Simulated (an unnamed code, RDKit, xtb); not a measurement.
# Isomers of C4HFN2Se, a sample narrowed down, part 2 of 2

Which of a sample of isomers of C4HFN2Se is the most stable in the gas at 298.15 K, and what are its properties? The sample is small against all isomers, and the most stable one of this formula need not be in it.

xtb, the unnamed code and PySCF; isolated molecules. The steps go on from the part before.

### 7 Are they minima? Harmonic frequencies

The lowest few in one piece go on as finalists (c503a drops out). In this search the thermal terms come from GFN2-xTB at its own nearest minimum. The first, c456a:

The input, start.xyz:

```xyz
9
c456a
C      0.232489     0.473851    -0.397289
C     -0.517709     0.416595     0.793943
C     -1.956632     0.642099     2.829207
C     -0.590173    -0.632915     1.685742
F      0.066967    -1.751140     1.511799
N      0.846248     0.533038    -1.380983
N     -1.363401    -0.508391     2.776637
Se    -1.600439     1.804285     1.418965
H     -2.628448     0.932686     3.641002
```

Run with:

```
$ xtb start.xyz --gfn 2 --ohess tight
```

What it wrote, cut to the lines that bear on the results:

```text
* xtb version 6.7.1
[...]
          :  # basis functions                  39          :
[...]
          :  # electrons                        40          :
[...]
          :  Hamiltonian                  GFN2-xTB          :
[...]
          :  net charge                          0          :
          :  unpaired electrons                  0          :
[...]
   *** convergence criteria satisfied after 13 iterations ***
[...]
   *** GEOMETRY OPTIMIZATION CONVERGED AFTER 8 ITERATIONS ***
[...]
   *** convergence criteria satisfied after 3 iterations ***
[...]
         ::                     SUMMARY                     ::
         :::::::::::::::::::::::::::::::::::::::::::::::::::::
         :: total energy             -22.758051597786 Eh    ::
         :: gradient norm              0.000296731598 Eh/a0 ::
         :: HOMO-LUMO gap              3.024096825263 eV    ::
         ::.................................................::
         :: SCC energy               -23.038715610349 Eh    ::
         :: -> isotropic ES            0.024700072600 Eh    ::
         :: -> anisotropic ES          0.004521019564 Eh    ::
         :: -> anisotropic XC          0.018546748466 Eh    ::
         :: -> dispersion             -0.008530915064 Eh    ::
         :: repulsion energy           0.280664012562 Eh    ::
         :: add. restraining           0.000000000000 Eh    ::
         :: total charge              -0.000000000000 e     ::
         :::::::::::::::::::::::::::::::::::::::::::::::::::::
[...]
        20        2.0000           -0.4336490             -11.8002 (HOMO)
        21                         -0.3225155              -8.7761 (LUMO)
[...]
molecular dipole:
                 x           y           z       tot (Debye)
 q only:       -0.948       0.934       0.758
   full:       -1.171       1.050       1.013       4.754
molecular quadrupole (traceless):
[...]
          | TOTAL ENERGY              -22.758051597783 Eh   |
          | TOTAL ENTHALPY            -22.707185363877 Eh   |
          | TOTAL FREE ENERGY         -22.747912655381 Eh   |
          | GRADIENT NORM               0.000296750681 Eh/α |
[...]
```

### 8 Thermal terms of the finalists

As xtb prints them, at 298.15 K, with its own treatment of low modes:

```csv
label,SMILES,spin,lowest mode (cm⁻¹),zero-point (kcal/mol),G − E (kcal/mol)
c456a,N#Cc1[se]cnc1F,singlet,114,26.9,6.4
c094a,N#Cc1cnc(F)[se]1,singlet,97,27.0,6.5
c463a,N#Cc1c[se]c(F)n1,singlet,123,26.9,6.4
c766a,N#Cc1nc(F)c[se]1,singlet,116,26.8,6.3
c124a,N#Cc1cc(F)n[se]1,singlet,118,26.9,6.4
```

### 9 Last filter: a higher level

Each finalist gets a single point at CCSD(T)/def2-SVP + MP2/def2-TZVPP - MP2/def2-SVP.

c456a, CCSD(T)/def2-SVP:

The input, input.yaml:

```yaml
crystal:
  periodic: [false, false, false]
  atoms:
    - symbol: C
      position_ang: [0.232489, 0.473851, -0.397289]
    - symbol: C
      position_ang: [-0.517709, 0.416595, 0.793943]
    - symbol: C
      position_ang: [-1.956632, 0.642099, 2.829207]
    - symbol: C
      position_ang: [-0.590173, -0.632915, 1.685742]
    - symbol: F
      position_ang: [0.066967, -1.751140, 1.511799]
    - symbol: "N"
      position_ang: [0.846248, 0.533038, -1.380983]
    - symbol: "N"
      position_ang: [-1.363401, -0.508391, 2.776637]
    - symbol: Se
      position_ang: [-1.600439, 1.804285, 1.418965]
    - symbol: H
      position_ang: [-2.628448, 0.932686, 3.641002]
basis:
  gaussian: {orbitals: def2-SVP}
correlation: {method: ccsd_t, frozen_orbitals: {C: 1, "N": 1, H: 0, Se: 9, F: 1}}
```

Run with:

```
$ dft run input.yaml --threads 4 --pin off --max-ram 7830MiB --events-out events.jsonl --progress --plain --runs-dir runs
```

What it wrote, cut to the lines that bear on the results:

```text
Warning: RAYON_NUM_THREADS=4 ignored (pool sized by the plan → 4); use --threads N
Functional definition: HF
  name "HF"
[...]
1360 factors; integrals over basis functions are off by at most 1.1e-3 eV
[...]
mean field -75092.59479324 eV, -2759.6019590628 hartree, gradient 2.1e-6 eV, S^2 0.000000; 0 other end points of the search recorded, 0 dependent functions left out; unrestricted orbitals would lower it
16 core orbitals not correlated: weight in the atoms' cores, before any rotation towards them, 1.000 or more for the frozen orbitals, at most 0.000 for the correlated occupied ones
reference -75092.59479324 eV, -2759.6019590628 hartree; 25, 25 occupied and 94, 94 virtual orbitals, 1360 factors
second order -33.63657605 eV of doubles, -0.00000000 eV of singles
cycle   1  -32.59118746 eV  change     1.0e0 eV  update   1.6e-1
[...]
cycle  10  -33.84591944 eV  change   -3.5e-5 eV  update   3.9e-5
perturbative correction -1.42602175 eV, -0.0524053328 hartree
Total energy: -75127.86673443 eV, -2760.8981789933 hartree
```

Wall time 33 s (4 threads of Arm Neoverse V1, shared host); peak memory 1 GiB.

### 10 c456a at MP2/def2-TZVPP

The input, input.yaml:

```yaml
crystal:
  periodic: [false, false, false]
  atoms:
    - {symbol: C, position_ang: [0.232489, 0.473851, -0.397289]}
    - {symbol: C, position_ang: [-0.517709, 0.416595, 0.793943]}
    - {symbol: C, position_ang: [-1.956632, 0.642099, 2.829207]}
    - {symbol: C, position_ang: [-0.590173, -0.632915, 1.685742]}
    - {symbol: F, position_ang: [0.066967, -1.751140, 1.511799]}
    - {symbol: N, position_ang: [0.846248, 0.533038, -1.380983]}
    - {symbol: N, position_ang: [-1.363401, -0.508391, 2.776637]}
    - {symbol: Se, position_ang: [-1.600439, 1.804285, 1.418965]}
    - {symbol: H, position_ang: [-2.628448, 0.932686, 3.641002]}
basis:
  gaussian: {orbitals: def2-TZVPP}
correlation: {method: mp2, frozen_orbitals: {C: 1, "N": 1, H: 0, Se: 9, F: 1}}
```

Run with:

```
$ dft run input.yaml --threads 4 --pin off --max-ram 7830MiB --events-out events.jsonl --progress --plain --runs-dir runs
```

What it wrote:

```text
Warning: RAYON_NUM_THREADS=4 ignored (pool sized by the plan → 4); use --threads N
[... 2 set-up lines as earlier in the session ...]
  exchange = exact_x
  correlation = 0
1810 factors; integrals over basis functions are off by at most 8.2e-4 eV
mean field evaluation 1: about -75106.0908 eV, gradient 4.6e1 eV
mean field evaluation 2: about -75106.6232 eV, gradient 4.7e1 eV
mean field evaluation 4: about -75112.1012 eV, gradient 7.3e0 eV
mean field evaluation 8: about -75112.3030 eV, gradient 8.5e-1 eV
mean field evaluation 16: about -75112.3094 eV, gradient 2.2e-6 eV
mean field -75112.30944134 eV, -2760.3264590174 hartree, gradient 2.2e-6 eV, S^2 0.000000; 0 other end points of the search recorded, 0 dependent functions left out; unrestricted orbitals would lower it
16 core orbitals not correlated: weight in the atoms' cores, before any rotation towards them, 1.000 or more for the frozen orbitals, at most 0.000 for the correlated occupied ones
reference -75112.30944134 eV, -2760.3264590174 hartree; 25, 25 occupied and 238, 238 virtual orbitals, 1810 factors
second order -41.05335707 eV of doubles, -0.00000000 eV of singles
Total energy: -75153.36279842 eV, -2761.8351420629 hartree
```

Run time: 9 s. Hardware: 4 threads of Arm Neoverse V1, shared host; peak memory 0.89 GiB.

### 11 c094a at CCSD(T)/def2-SVP

The input, input.yaml:

```yaml
crystal:
  periodic: [false, false, false]
  atoms:
    - {symbol: C, position_ang: [-0.189582, -0.033184, -0.592473]}
    - {symbol: C, position_ang: [-0.601925, 0.029978, 0.756787]}
    - {symbol: C, position_ang: [-0.985733, 1.144226, 1.463554]}
    - {symbol: C, position_ang: [-1.269031, -0.242736, 3.134529]}
    - {symbol: F, position_ang: [-1.566312, -0.644729, 4.340098]}
    - {symbol: "N", position_ang: [0.151125, -0.098930, -1.700432]}
    - {symbol: "N", position_ang: [-1.348114, 0.979227, 2.763958]}
    - {symbol: Se, position_ang: [-0.694681, -1.488748, 1.857646]}
    - {symbol: H, position_ang: [-1.009614, 2.143309, 1.023893]}
basis:
  gaussian:
    orbitals: def2-SVP
correlation:
  method: ccsd_t
  frozen_orbitals: {C: 1, "N": 1, H: 0, Se: 9, F: 1}
```

Run with:

```
$ dft run input.yaml --threads 4 --pin off --max-ram 7830MiB --events-out events.jsonl --progress --plain --runs-dir runs
```

What it wrote, cut to the lines that bear on the results:

```text
Warning: RAYON_NUM_THREADS=4 ignored (pool sized by the plan → 4); use --threads N
[... 2 set-up lines as earlier in the session ...]
[...]
1358 factors; integrals over basis functions are off by at most 1.5e-3 eV
[...]
mean field -75092.59067818 eV, -2759.6018078371 hartree, gradient 2.8e-6 eV, S^2 0.000000; 0 other end points of the search recorded, 0 dependent functions left out; unrestricted orbitals would lower it
16 core orbitals not correlated: weight in the atoms' cores, before any rotation towards them, 1.000 or more for the frozen orbitals, at most 0.000 for the correlated occupied ones
reference -75092.59067818 eV, -2759.6018078371 hartree; 25, 25 occupied and 94, 94 virtual orbitals, 1358 factors
second order -33.60718827 eV of doubles, -0.00000000 eV of singles
cycle   1  -32.57974243 eV  change     1.0e0 eV  update   1.6e-1
[...]
cycle  10  -33.83401731 eV  change   -2.0e-5 eV  update   3.1e-5
perturbative correction -1.42266271 eV, -0.0522818902 hartree
Total energy: -75127.84735820 eV, -2760.8974669299 hartree
```

Run time: 33 s. Hardware: 4 threads of Arm Neoverse V1, shared host; peak memory 1 GiB.

For c456a, c094a, c463a, c766a, c124a the log finds that unrestricted Hartree-Fock orbitals lie lower, a sign to watch the closed-shell reference there.

### 12 Free energies and the winner

Energies in kcal/mol from c124a; G adds the thermal terms to the CCSD(T)/def2-SVP + MP2/def2-TZVPP - MP2/def2-SVP energy. The columns left of the relaxed level are at the tight-binding geometries.

```csv
label,SMILES,spin,GFN2-xTB,HF/STO-3G,r2SCAN-D4/def2-SVP,PBE0-D3(BJ)/def2-SVP,HF/def2-SVP,MP2/def2-SVP,CCSD(T)/def2-SVP + MP2/def2-TZVPP - MP2/def2-SVP,G,share at equilibrium,T1
c124a,N#Cc1cc(F)n[se]1,singlet,0.0,0.0,0.0,0.0,0.0,0.0,0.0,0.0,33.9 %,0.014
c456a,N#Cc1[se]cnc1F,singlet,2.5,-3.5,-4.0,-4.0,-4.2,-2.4,0.1,0.1,30.9 %,0.016
c094a,N#Cc1cnc(F)[se]1,singlet,1.0,-5.7,-3.4,-3.3,-4.1,-1.6,0.1,0.1,28.5 %,0.016
c463a,N#Cc1c[se]c(F)n1,singlet,2.5,-5.2,-1.3,-1.5,-2.9,-1.2,1.1,1.1,5.1 %,0.014
c766a,N#Cc1nc(F)c[se]1,singlet,3.2,0.3,-1.6,-1.4,0.1,-1.5,2.0,1.8,1.6 %,0.014
```

Lowest found: c124a, `N#Cc1cc(F)n[se]1`, a singlet. Bond lengths: C1–C2 1.415 Å, C2–C3 1.371 Å, C3–C4 1.429 Å, C4–F5 1.317 Å, C1–N6 1.160 Å, C4–N7 1.293 Å, C2–Se8 1.872 Å, N7–Se8 1.790 Å, C3–H9 1.090 Å. Some angles: C1–C2–C3 127.8°, C1–C2–Se8 123.1°, C3–C2–Se8 109.1°, C2–C1–N6 178.3°, C2–C3–C4 111.0°, C3–C4–F5 119.9°, C3–C4–N7 120.7°, F5–C4–N7 119.4°, C4–N7–Se8 109.4°, C2–Se8–N7 89.8°.

```xyz
9

C     0.7109    0.7152    0.0438
C    -0.1593    0.1971    1.0324
C    -1.4034    0.6561    1.3800
C    -1.9672   -0.1366    2.4264
F    -3.1630    0.1522    2.8959
N     1.4473    1.1152   -0.7588
N    -1.3154   -1.1379    2.9203
Se    0.2649   -1.2860    2.0924
H    -1.9048    1.5101    0.9256
```

### 13 Summary of results

The summary covers parts 1 to 2.

```
                                 quantity                                                                     value
                   lowest structure found                                                 N#Cc1cc(F)n[se]1, singlet
                            next finalist                         N#Cc1[se]cnc1F, singlet, 0.1 kcal/mol higher in G
share at equilibrium, among the finalists                                                                    33.9 %
                                   funnel  12 starts, 12 minima at GFN2-xTB, 15 screening runs, 6 relaxed, 5 ranked
```

What this shows: The lowest structure found is `N#Cc1cc(F)n[se]1`. Its margin of 0.1 kcal/mol is inside the likely error of CCSD(T)/def2-SVP + MP2/def2-TZVPP - MP2/def2-SVP with harmonic terms (about 1.5 kcal/mol), so the order of the first two is not settled. GFN2-xTB already puts its bonding pattern lowest among the structures in one piece; HF/STO-3G favours the singlet N#Cc1cnc(F)[se]1; r2SCAN-D4/def2-SVP, PBE0-D3(BJ)/def2-SVP, HF/def2-SVP and MP2/def2-SVP favour the singlet N#Cc1[se]cnc1F. Lowest found is not proven lowest: the search is finite, and each finalist counts with one conformer. Patterns outside the rules of the enumeration were met only by chance. The lowest isomer need not be the one that is made and kept in a bottle, which depends on barriers.
